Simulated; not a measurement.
# NbGaSe3: what a guessed cell relaxes into

The task: take a trial cell of NbGaSe3 to zero force and stress.

Program: an electronic-structure code. Level of theory: DFT PBE, scalar-relativistic, plane waves, PAW. These are calculated values, not measurements.

2 further runs of the same task are left out: 1 for a known fault of the program, 1 set aside as unsound or not needed.

## (1) The system as given

It takes space group Pm-3m (No. 221, cubic). Conventional cell: a = 4.591 Å, b = 4.591 Å, c = 4.591 Å, α = 90.00°, β = 90.00°, γ = 90.00°. Nb (site symmetry m-3m) is surrounded by 6 Se at 2.30 Å. Around Ga (site symmetry m-3m) lie 12 Se at 3.25 Å. Se (site symmetry 4/mmm) is surrounded by 2 Nb at 2.30 Å and 4 Ga at 3.25 Å.

As a file:

```
Nb Ga Se
1.0
     4.59055    0.00000    0.00000
     0.00000    4.59055    0.00000
     0.00000    0.00000    4.59055
Nb Ga Se
1 1 3
Direct
  0.00000 0.00000 0.00000
  0.50000 0.50000 0.50000
  0.50000 0.00000 0.00000
  0.00000 0.50000 0.00000
  0.00000 0.00000 0.50000
```

A structure generator made this guess: species swapped into a database cell of EuH3Pd (Pm-3m, No. 221), with Ga on the Eu sites, Se on the H sites and Nb on the Pd sites. Its size is a rough estimate.

## (2) Probe: one point on a coarse mesh

input.yaml

```yaml
crystal:
  lattice:
    - [4.59054586, 0.0, 0.0]
    - [0.0, 4.59054586, 0.0]
    - [0.0, 0.0, 4.59054586]
  atoms:
    - { symbol: Nb, position: [0.0, 0.0, 0.0] }
    - { symbol: Ga, position: [0.5, 0.5, 0.5] }
    - { symbol: Se, position: [0.5, 0.0, 0.0] }
    - { symbol: Se, position: [0.0, 0.5, 0.0] }
    - { symbol: Se, position: [0.0, 0.0, 0.5] }
basis:
  ecutwfc: 420
kpoints:
  mp_grid: { grid: [4, 4, 4] }
hamiltonian:
  xc: pbe
scf:
  occupations: { method: gaussian, width: 0.1 }
  lower_state_search: "off"
output:
  forces: true
  stress: true
  eigenvalues: true
```

Command:

```sh
dft run input.yaml --threads 1 --pin off --max-ram 2560MiB --backend cpu --events-out ev --progress --plain --runs-dir out
```

The program printed, cut to the lines that bear on the results:

```text
[...]
SCF converged after 7 iterations
Free energy (F): -24741.038652 eV
[...]
E sigma→0 (E₀):  -24741.038652 eV
Fermi energy:    12.510891 eV
[...]
--- Forces (eV/Å), atoms counted from 1 ---
  atom   1  Nb    -0.00000000     0.00000000    -0.00000000
  atom   2  Ga     0.00000000    -0.00000000    -0.00000000
  atom   3  Se     0.00000000    -0.00000000    -0.00000000
  atom   4  Se     0.00000000    -0.00000000    -0.00000000
  atom   5  Se     0.00000000    -0.00000000    -0.00000000
[...]
--- Stress (GPa, compression-positive) ---
       38.032093       0.000000       0.000000
        0.000000      38.032093       0.000000
       -0.000000       0.000000      38.032093
  P = ⅓ Tr σ = 38.0321 GPa (380.321 kbar)
--- Band table (eV; the first three rows and the last of 10) ---
[...]
```

Wall time 1.5 s (1 thread of Intel Xeon 6975P-C (Granite Rapids), shared host); peak memory 0.41 GiB.

Read-out: pressure 38.0 GPa, largest force 0.00 eV/Å, gap on this mesh none (metal). A cheap, loose relaxation comes first.

(Part 1 of 3 ends here.)
